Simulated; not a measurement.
# N on a two-dimensional sheet of SnO of the puckered type: a line through an energy map, part 3 of 4

One line of a two-coordinate grid on N on a two-dimensional sheet of SnO of the puckered type (4 atoms of substrate and one adsorbate in a 1 × 1 cell): position of N5 along the diagonal of the surface cell, from above Sn1 is varied, at height of N5 above the plane of Sn1 = 2.65 Å.

DFT PBE+D3(BJ), scalar-relativistic, plane waves, PAW.

### Step 7. Grid point (2.59 Å, 2.65 Å)

The input, input.yaml:

```yaml
crystal:
  lattice:
    - [3.935969795, 0.0, 0.0]
    - [0.0, 3.3768435155, 0.0]
    - [0.0, 0.0, 19.664022116]
  atoms:
    - { symbol: Sn, position: [0.1287884791, 0.25, 0.3388941528] }
    - { symbol: Sn, position: [0.6287884791, 0.75, 0.2034171837] }
    - { symbol: O, position: [0.4312115209, 0.75, 0.3050244387] }
    - { symbol: O, position: [0.9312115209, 0.25, 0.2372868979] }
    - { symbol: "N", position: [0.6287884791, 0.75, 0.4736580371], spin: 3.0 }
basis:
  ecutwfc: 420
kpoints:
  mp_grid: { grid: [7, 8, 1] }
hamiltonian:
  xc: pbe
  pseudopotentials: { kind: paw, paw: { folder: soft_1 } }
  dispersion: d3bj
scf:
  occupations: { method: gaussian, width: 0.05 }
output:
  forces: true
  eigenvalues: true
  populations: true
magnetization:
  spin_polarized: true
efield:
  axis: 3
  dipole_correction: true
  ramp_width: 0.04
```

The run is started by

```console
$ dft run input.yaml --threads 1 --pin off --max-ram 3072MiB --backend cpu --events-out ev --progress --plain --runs-dir out
```

What it wrote:

```text
Warning: RAYON_NUM_THREADS=1 ignored (pool sized by the plan → 1); use --threads N
Engine: dft, aarch64-unknown-linux-gnu
Pseudopotentials: kind: paw
Pseudopotential: Sn, paw, valence charge 14, recommended cutoff 420 eV (normal), <dir>
Pseudopotential: O, paw, valence charge 6, recommended cutoff 420 eV (normal), <dir>
Pseudopotential: N, paw, valence charge 5, recommended cutoff 420 eV (normal), <dir>
Functional definition: PBE
  parameter kappa = 0.804
  parameter beta = 0.06672455060314922
  exchange = pbe_x(kappa = kappa, mu = beta*pi^2/3)
  correlation = pbe_c(beta = beta)
Crystal: 5 atoms, lattice volume = 261.358 Å³
Basis set: ecut = 420 eV, 5139 PW (Γ), exchange–correlation on 54×48×270 points (8 copies of the dense FFT grid, shifted against one another)
Bands: 29, of which v1, the nominal top of the filled ones, is band 23 counted from 1 (22 counted from 0)
Symmetry: 2 space group operations
k-points: 20 of 56 (time reversal used)
Non-local potential: Sn, projectors of the file, l = 0: 2, l = 1: 2, l = 2: 2, l = 3: 1
Non-local potential: O, projectors of the file, l = 0: 2, l = 1: 2, l = 2: 1
Non-local potential: N, projectors of the file, l = 0: 2, l = 1: 2, l = 2: 1
PAW form: soft (Blöchl's): semilocal exchange-correlation on the pseudo side does not see the compensation charge
PAW one-centre angular grid: Sn, 590 points (default); XC on 64 Gauss nodes
PAW one-centre angular grid: O, 110 points (default); XC on 64 Gauss nodes
PAW one-centre angular grid: N, 110 points (default); XC on 64 Gauss nodes
Starting moments: Σ|m| = 3 μB on 1 of 5 sites
Initial wavefunctions: pseudopotential atomic-orbital guess
Functional: x = pbe(κ = 0.804, μ = 0.2195149727645171), c = pbe(β = 0.06672455060314922)
SCF iter   1: F=—  HF=-13566.730597 eV  |F-HF|=—  |Δ(HF+E_count)|=         —  Δρ=3.69e-2 (↑3.69e-2 ↓3.63e-2)  dr2=1.65e1  dr2_m=1.19e-2  M=3.000 μB ∫|m|=3.003 μB  β_m=0.30  ethr=3.10e-3  p=-0.000 e·Å  D=-8.30e-7 V/Å  ΔV_dip=0.00 eV  dr2_dipole=1.21e-4  V_vac-E_F(+/−)=6.44/6.44 eV  ⟨swp⟩=7.5  Hψ=5585  notcnv=0
efield: sawtooth ramp at fractional position 0.8185 (placed from the atoms, in the widest stretch of the axis that holds none; the zero of the levels goes with the place), width 0.0400; the density the first Hamiltonian is built on has a dipole p = -0.000 e·Å; the dipole correction subtracts the counter field D = -8.30e-7 V/Å, which shifts the + side's vacuum level by +0.00 eV against the − side's; the planar-averaged density in the ramp window peaks in size at 1.3e-6 e/Å³
preconditioner: auto → Resta (q_TF=auto, 2.035 Å⁻¹)  ε∞=1.8  [insulator: Δε(μ)=1.940 eV  Ē_g=17.003 eV  σ=0.050 eV  W_gap=1.00  n_scr=36 (ndim 8)  ℏωp=15.4 eV  f_vac=0.578  D(μ)=0.00/eV (n_scr^D=0)  ε∞_Penn≈1.8  vacuum switching on, ρ_ref=2.1e-2 e/Å³]
spin=Collinear: Resta preconditioning applied to the charge; magnetization (m = ρ↑ − ρ↓) channel mixes plain (no charge-response kernel on spin).
SCF iter   2: F=—  HF=-13562.895219 eV  |F-HF|=—  |Δ(HF+E_count)|=    3.84e0  Δρ=9.91e-3 (↑9.51e-3 ↓9.91e-3)  dr2=7.97e-1  dr2_m=9.94e-3  M=3.000 μB ∫|m|=3.005 μB  β_m=0.30  ethr=3.10e-3  p=-0.010 e·Å  D=-6.97e-3 V/Å  ΔV_dip=0.14 eV  dr2_dipole=1.83e-2  V_vac-E_F(+/−)=5.57/5.43 eV  ⟨swp⟩=4.0  Hψ=2688  notcnv=0  defer=71  κ⁻¹=1.0e0(r=1)
SCF iter   3: F=—  HF=-13562.782708 eV  |F-HF|=—  |Δ(HF+E_count)|=   1.13e-1  Δρ=6.99e-3 (↑6.72e-3 ↓6.99e-3)  dr2=2.87e-1  dr2_m=3.68e-3  M=3.000 μB ∫|m|=3.005 μB  β_m=1.00  ethr=1.77e-3  p=-0.056 e·Å  D=-3.84e-2 V/Å  ΔV_dip=0.76 eV  dr2_dipole=3.00e-4  V_vac-E_F(+/−)=5.71/4.95 eV  ⟨swp⟩=2.0  Hψ=1654  notcnv=0  defer=74  κ⁻¹=1.4e-2(r=2)
SCF iter   4: F=—  HF=-13562.752123 eV  |F-HF|=—  |Δ(HF+E_count)|=   3.06e-2  Δρ=3.51e-3 (↑3.43e-3 ↓3.51e-3)  dr2=6.58e-2  dr2_m=9.01e-5  M=3.000 μB ∫|m|=3.008 μB  β_m=1.00  ethr=6.39e-4  p=-0.049 e·Å  D=-3.42e-2 V/Å  ΔV_dip=0.67 eV  dr2_dipole=5.37e-4  V_vac-E_F(+/−)=5.63/4.96 eV  ⟨swp⟩=2.1  Hψ=1426  notcnv=0  defer=71  κ⁻¹=3.8e-3(r=3)
SCF iter   5: F=—  HF=-13562.751551 eV  |F-HF|=—  |Δ(HF+E_count)|=   5.72e-4  Δρ=9.76e-4 (↑9.76e-4 ↓9.46e-4)  dr2=6.12e-3  dr2_m=3.41e-5  M=3.000 μB ∫|m|=3.009 μB  β_m=1.00  ethr=1.46e-4  p=-0.060 e·Å  D=-4.12e-2 V/Å  ΔV_dip=0.81 eV  dr2_dipole=6.13e-8  V_vac-E_F(+/−)=5.62/4.81 eV  ⟨swp⟩=2.9  Hψ=1987  notcnv=0  defer=71  κ⁻¹=2.9e-4(r=4)
SCF iter   6: F=—  HF=-13562.753509 eV  |F-HF|=—  |Δ(HF+E_count)|=   1.96e-3  Δρ=2.90e-4 (↑2.87e-4 ↓2.90e-4)  dr2=5.35e-4  dr2_m=5.18e-6  M=3.000 μB ∫|m|=3.010 μB  β_m=0.30  ethr=1.36e-5  p=-0.061 e·Å  D=-4.25e-2 V/Å  ΔV_dip=0.83 eV  dr2_dipole=1.25e-6  V_vac-E_F(+/−)=5.60/4.77 eV  ⟨swp⟩=2.0  Hψ=1549  notcnv=0  defer=71  κ⁻¹=2.3e-5(r=5)
SCF iter   7: F=—  HF=-13562.753924 eV  |F-HF|=—  |Δ(HF+E_count)|=   4.15e-4  Δρ=1.86e-4 (↑1.86e-4 ↓1.73e-4)  dr2=1.59e-4  dr2_m=2.61e-6  M=3.000 μB ∫|m|=3.010 μB  β_m=1.00  ethr=1.19e-6  p=-0.062 e·Å  D=-4.27e-2 V/Å  ΔV_dip=0.84 eV  dr2_dipole=1.61e-10  V_vac-E_F(+/−)=5.61/4.77 eV  ⟨swp⟩=2.2  Hψ=1422  notcnv=0  defer=71  κ⁻¹=6.7e-6(r=6)
SCF iter   8: F=—  HF=-13562.754117 eV  |F-HF|=—  |Δ(HF+E_count)|=   1.92e-4  Δρ=5.14e-5 (↑5.14e-5 ↓4.64e-5)  dr2=1.68e-5  dr2_m=2.86e-7  M=3.000 μB ∫|m|=3.010 μB  β_m=1.20  ethr=3.54e-7  p=-0.062 e·Å  D=-4.29e-2 V/Å  ΔV_dip=0.84 eV  dr2_dipole=1.20e-8  V_vac-E_F(+/−)=5.61/4.77 eV  ⟨swp⟩=2.3  Hψ=1713  notcnv=0  defer=71
Mixer restart at iter 8: flushing history
spin-set hold released at iteration 8 (settled: charge residual and site-moment steps within their bounds): the magnetisation degrees of freedom join the quasi-Newton model from the next iteration; the mixer history was flushed
SCF iter   9: F=—  HF=-13562.754246 eV  |F-HF|=—  |Δ(HF+E_count)|=   1.30e-4  Δρ=3.68e-5 (↑3.68e-5 ↓3.44e-5)  dr2=7.64e-6  dr2_m=5.46e-8  M=3.000 μB ∫|m|=3.010 μB  β_m=0.65  ethr=3.73e-8  p=-0.062 e·Å  D=-4.29e-2 V/Å  ΔV_dip=0.84 eV  dr2_dipole=5.78e-9  V_vac-E_F(+/−)=5.61/4.77 eV  ⟨swp⟩=2.0  Hψ=1342  notcnv=0  defer=71
density mixer auto → msr1: gapped (density of states about μ 0.20 of a free-electron gas's, 36 screened modes)
SCF iter  10: F=—  HF=-13562.754330 eV  |F-HF|=—  |Δ(HF+E_count)|=   8.38e-5  Δρ=3.13e-5 (↑3.13e-5 ↓2.86e-5)  dr2=7.76e-6  dr2_m=2.48e-7  M=3.000 μB ∫|m|=3.010 μB  β_m=0.53  ethr=1.70e-8  p=-0.062 e·Å  D=-4.30e-2 V/Å  ΔV_dip=0.85 eV  dr2_dipole=9.78e-8  V_vac-E_F(+/−)=5.61/4.77 eV  ⟨swp⟩=2.9  Hψ=2062  notcnv=0  defer=71
SCF iter  11: F=—  HF=-13562.754329 eV  |F-HF|=—  |Δ(HF+E_count)|=   1.29e-6  Δρ=1.02e-5 (↑9.75e-6 ↓1.02e-5)  dr2=7.31e-7  dr2_m=1.31e-7  M=3.000 μB ∫|m|=3.010 μB  β_m=0.51  ethr=1.70e-8  p=-0.062 e·Å  D=-4.30e-2 V/Å  ΔV_dip=0.85 eV  dr2_dipole=3.72e-8  V_vac-E_F(+/−)=5.62/4.77 eV  ⟨swp⟩=2.0  Hψ=1555  notcnv=0  defer=71
iter 12 did not close the SCF: its close was put off for a magnetic moment that had not settled (scf_convergence_deferred on its scf_iter line)
SCF iter  12: F=-13562.754329 eV  HF=-13562.754329 eV  |F-HF|=5.76e-8  |Δ(HF+E_count)|=   8.13e-8  Δρ=4.88e-6 (↑4.03e-6 ↓4.88e-6)  dr2=4.54e-8  dr2_m=4.02e-8  M=3.000 μB ∫|m|=3.010 μB  β_m=0.64  ethr=2.22e-10  p=-0.062 e·Å  D=-4.30e-2 V/Å  ΔV_dip=0.85 eV  dr2_dipole=7.92e-9  V_vac-E_F(+/−)=5.62/4.77 eV  ⟨swp⟩=12.2  Hψ=5977  notcnv=0
SCF iter  13: F=-13562.754329 eV  HF=-13562.754329 eV  |F-HF|=4.43e-8  |Δ(HF+E_count)|=   8.54e-8  Δρ=2.37e-6 (↑2.37e-6 ↓1.68e-6)  dr2=4.76e-8  dr2_m=6.34e-9  M=3.000 μB ∫|m|=3.010 μB  ethr=1.01e-10  p=-0.062 e·Å  D=-4.30e-2 V/Å  ΔV_dip=0.85 eV  dr2_dipole=1.76e-8  V_vac-E_F(+/−)=5.62/4.77 eV  ⟨swp⟩=3.5  Hψ=4174  notcnv=0
SCF 1 converged in 13 iterations: F = -13562.754329 eV  dr2 = 4.76e-8
SCF converged after 13 iterations
Magnetization: 3.0000 μB (24.0000 up, 21.0000 down)
Absolute magnetization: 3.0091 μB (∫|ρ↑−ρ↓|, with the PAW one-centre terms)
Spin contamination: 0.0037 ħ² per cell (⟨S²⟩ above its minimum at these occupations)
Per-site moments (μB) at R_I (Å): [(0.019921962980250923, 0.8844045710257744), (0.0009905089861460385, 0.8844045717816779), (0.03325913990120353, 0.8844045717816779), (0.017210281102550486, 0.8844045710257744), (2.763205495939566, 1.39294795014375)]
Free energy (F): -13562.754329 eV
Harris-Foulkes:  -13562.754329 eV  (|F-HF|=4.43e-8)
Internal energy: -13562.754329 eV  (E = F + TS)
E sigma→0 (E₀):  -13562.754329 eV
Fermi energy:    -0.990126 eV
Dipole field:    D = -0.042891 V/Å  (p = -0.061949 e·Å, saw-weighted, corrected)
Work function:   Φ+ = 5.6145 eV   Φ− = 4.7710 eV
Levels:          The Fermi level and band energies are counted from a zero that moves with the ramp; work functions are not
--- Per-component energies (eV) ---
  E_band       = -622.410924
  E_kinetic    = 786.004106
  E_local      = -25666.394348  (includes V_loc(G=0)·N_el)
  E_nonlocal   = 433.977257
  E_hartree    = 12493.859032
  E_xc         = -449.212697
  E_vxc        = -410.998485  (∫ρ·V_xc dr)
  E_paw        = -9190.103874  (= ΣΔE_a)
  E_vpaw       = -751.011139  (= ΣTr[D̂ρ^β])
  E_aug_tail   = 0.002770  (compensation charges beyond the density's cutoff)
  E_efield     = 0.001329  (sawtooth field / dipole correction)
  E_vefield    = -1.700747  (∫n·V_field dr)
  E_ewald      = 8029.800219
  E_disp       = -0.688124  (pairwise vdW)
  E_smearing   = -0.000000  (= −TS)
  E_closure    = -0.000000  (closes the sum)
  Σ components = -13562.754329   (vs F -13562.754329, Δ=0.00e0)
--- Forces (eV/Å), atoms counted from 1 ---
  atom   1  Sn     0.02417737     0.00000000     0.19555972
  atom   2  Sn    -0.00107013     0.00000000     0.01334583
  atom   3  O     -0.00826342     0.00000000    -0.01897143
  atom   4  O     -0.02383519     0.00000000    -0.04490152
  atom   5  N      0.00897071     0.00000000    -0.14503753
  max |Σ_I F_I| component: 2.06e-5 eV/Å
--- Band table (eV; the first three rows and the last of 40) ---
  k-point 0 ↑: bands = ["-22.1605", "-21.8522", "-21.7834", "-21.7468", "-21.7225", "-21.6983", "-21.6582", "-21.6509", "-21.6182", "-21.6037", "-19.8185", "-18.0057", "-15.3827", "-8.5490", "-5.8757", "-5.2940", "-4.9096", "-4.7729", "-3.7598", "-3.6204", "-3.5706", "-3.1703", "-2.8912", "-1.7114", "2.0569", "2.5277", "3.5714", "4.0064", "4.4446"]
  k-point 1 ↑: bands = ["-22.1544", "-21.8419", "-21.7816", "-21.7759", "-21.7274", "-21.6983", "-21.6608", "-21.6493", "-21.6264", "-21.6162", "-19.6748", "-17.9962", "-15.3556", "-8.5506", "-6.0141", "-5.4389", "-5.0841", "-4.6527", "-3.7734", "-3.5602", "-3.4291", "-3.3530", "-2.8640", "-1.7009", "2.2592", "2.7588", "3.7830", "4.1785", "4.4335"]
  k-point 2 ↑: bands = ["-22.1474", "-21.9264", "-21.7617", "-21.7550", "-21.7331", "-21.7045", "-21.6741", "-21.6567", "-21.6328", "-21.6100", "-19.3093", "-18.0069", "-15.2887", "-8.5645", "-6.7395", "-5.3232", "-5.3072", "-4.3634", "-3.7585", "-3.7057", "-3.5043", "-3.3016", "-2.6184", "-1.6964", "2.2688", "3.0572", "3.5989", "3.9992", "4.8578"]
  k-point 19 ↓: bands = ["-22.1490", "-22.1404", "-21.7484", "-21.7454", "-21.6813", "-21.6693", "-21.6516", "-21.6498", "-21.5891", "-21.5818", "-18.2653", "-18.2480", "-10.7003", "-8.0861", "-8.0702", "-5.1348", "-5.1319", "-4.3446", "-4.3407", "-1.7320", "-1.6938", "-0.4086", "0.0103", "0.4644", "2.1988", "2.4693", "2.9179", "3.0855", "5.6841"]
--- Löwdin populations: 5 sites ---
  site symbol       q [e]    m [muB]
     0     Sn     13.1153     0.0391
     1     Sn     13.1535     0.0062
     2      O      6.7715     0.0333
     3      O      6.7762     0.0180
     4      N      5.0434     2.9033
  spilling = 0.003114 (of n_electrons = 45.000000)
```

Run time: 44 s. Hardware: 1 thread of Arm Neoverse V2, shared host; peak memory 0.52 GiB.

From the log: gap on the mesh 1.16 eV; ionisation potential 6.20 eV (top face), 5.35 eV (bottom face); electron affinity 5.03 eV (top face), 4.19 eV (bottom face); dipole along +c -0.062 e·Å per cell.

### Step 8. The run at (3.24 Å, 2.65 Å)

Changes to input.yaml since step 7:

```diff
@@ -10,3 +10,3 @@
     - { symbol: O, position: [0.9312115209, 0.25, 0.2372868979] }
-    - { symbol: "N", position: [0.6287884791, 0.75, 0.4736580371], spin: 3.0 }
+    - { symbol: "N", position: [0.7537884791, 0.875, 0.4736580371], spin: 3.0 }
 basis:
```

The run is started by

```console
$ dft run input.yaml --threads 1 --pin off --max-ram 3072MiB --backend cpu --events-out ev --progress --plain --runs-dir out
```

What it wrote:

```text
[... 47 lines left out ...]
SCF 1 converged in 14 iterations: F = -13562.761967 eV  dr2 = 1.78e-9
SCF converged after 14 iterations
Magnetization: 3.0000 μB (24.0000 up, 21.0000 down)
Absolute magnetization: 3.0108 μB (∫|ρ↑−ρ↓|, with the PAW one-centre terms)
Spin contamination: 0.0040 ħ² per cell (⟨S²⟩ above its minimum at these occupations)
Per-site moments (μB) at R_I (Å): [(0.025189987211313217, 0.8844045710257744), (0.0011746899214923761, 0.8844045717816779), (0.0405456634615953, 0.8844045717816779), (0.019640666727332865, 0.8844045710257744), (2.720695533541185, 1.3559019686820777)]
Free energy (F): -13562.761967 eV
Harris-Foulkes:  -13562.761967 eV  (|F-HF|=1.33e-10)
Internal energy: -13562.761967 eV  (E = F + TS)
E sigma→0 (E₀):  -13562.761967 eV
Fermi energy:    -0.906048 eV
Dipole field:    D = -0.051909 V/Å  (p = -0.074975 e·Å, saw-weighted, corrected)
Work function:   Φ+ = 5.6395 eV   Φ− = 4.6187 eV
Levels:          The Fermi level and band energies are counted from a zero that moves with the ramp; work functions are not
--- Per-component energies (eV) ---
  E_band       = -624.644018
  E_kinetic    = 786.148999
  E_local      = -25668.423986  (includes V_loc(G=0)·N_el)
  E_nonlocal   = 433.950632
  E_hartree    = 12493.902146
  E_xc         = -449.276005
  E_vxc        = -411.084829  (∫ρ·V_xc dr)
  E_paw        = -9190.088036  (= ΣΔE_a)
  E_vpaw       = -750.982106  (= ΣTr[D̂ρ^β])
  E_aug_tail   = 0.002776  (compensation charges beyond the density's cutoff)
  E_efield     = 0.001946  (sawtooth field / dipole correction)
  E_vefield    = -2.057660  (∫n·V_field dr)
  E_ewald      = 8031.706118
  E_disp       = -0.686556  (pairwise vdW)
  E_smearing   = -0.000000  (= −TS)
  E_closure    = 0.000000  (closes the sum)
  Σ components = -13562.761967   (vs F -13562.761967, Δ=0.00e0)
--- Forces (eV/Å), atoms counted from 1 ---
  atom   1  Sn     0.01132575    -0.00615422     0.18756685
  atom   2  Sn    -0.00003205     0.00187188     0.00664928
  atom   3  O      0.00344783     0.01422438     0.00987429
  atom   4  O     -0.02977733    -0.00561462    -0.05083274
  atom   5  N      0.01501442    -0.00433238    -0.15326769
  max |Σ_I F_I| component: 2.14e-5 eV/Å
--- Band table (eV; the first three rows and the last of 58) ---
  k-point 0 ↑: bands = ["-22.2307", "-21.9217", "-21.8528", "-21.8165", "-21.7912", "-21.7681", "-21.7281", "-21.7208", "-21.6871", "-21.6727", "-19.8908", "-18.0783", "-15.2759", "-8.6195", "-5.9499", "-5.3648", "-4.9832", "-4.8383", "-3.7122", "-3.6717", "-3.4819", "-3.0649", "-2.9463", "-1.6940", "1.9928", "2.4538", "3.5915", "4.0149", "4.3565"]
  k-point 1 ↑: bands = ["-22.2246", "-21.9113", "-21.8513", "-21.8451", "-21.7965", "-21.7681", "-21.7308", "-21.7192", "-21.6955", "-21.6850", "-19.7470", "-18.0688", "-15.2484", "-8.6212", "-6.0917", "-5.5003", "-5.1574", "-4.7184", "-3.7625", "-3.5239", "-3.4108", "-3.2504", "-2.9050", "-1.6814", "2.1970", "2.6725", "3.7677", "4.2091", "4.3877"]
  k-point 2 ↑: bands = ["-22.2174", "-21.9957", "-21.8321", "-21.8237", "-21.8026", "-21.7744", "-21.7441", "-21.7260", "-21.7026", "-21.6784", "-19.3815", "-18.0795", "-15.1807", "-8.6352", "-6.8131", "-5.3907", "-5.3744", "-4.4242", "-3.7046", "-3.6419", "-3.4556", "-3.3375", "-2.6404", "-1.6731", "2.2110", "2.9634", "3.5289", "3.9723", "4.8580"]
  k-point 28 ↓: bands = ["-22.1264", "-22.0602", "-21.8275", "-21.8180", "-21.7906", "-21.7826", "-21.7042", "-21.6948", "-21.6870", "-21.6797", "-18.9834", "-18.6092", "-10.8792", "-8.1646", "-7.7034", "-5.0386", "-4.7430", "-3.8644", "-3.6718", "-2.3650", "-2.2868", "-0.1759", "0.2304", "0.9753", "1.3382", "2.0197", "3.8862", "4.7619", "5.5536"]
--- Löwdin populations: 5 sites ---
  site symbol       q [e]    m [muB]
     0     Sn     13.0984     0.0519
     1     Sn     13.1534     0.0083
     2      O      6.7718     0.0408
     3      O      6.7764     0.0200
     4      N      5.0589     2.8788
  spilling = 0.003132 (of n_electrons = 45.000000)
```

Run time: 64 s. Hardware: 1 thread of Arm Neoverse V2, shared host; peak memory 0.59 GiB.

Read from this run: gap on the mesh 1.30 eV; ionisation potential 6.29 eV (top face), 5.27 eV (bottom face); electron affinity 4.99 eV (top face), 3.97 eV (bottom face); dipole along +c -0.075 e·Å per cell.

(Continued in part 4 of 4.)
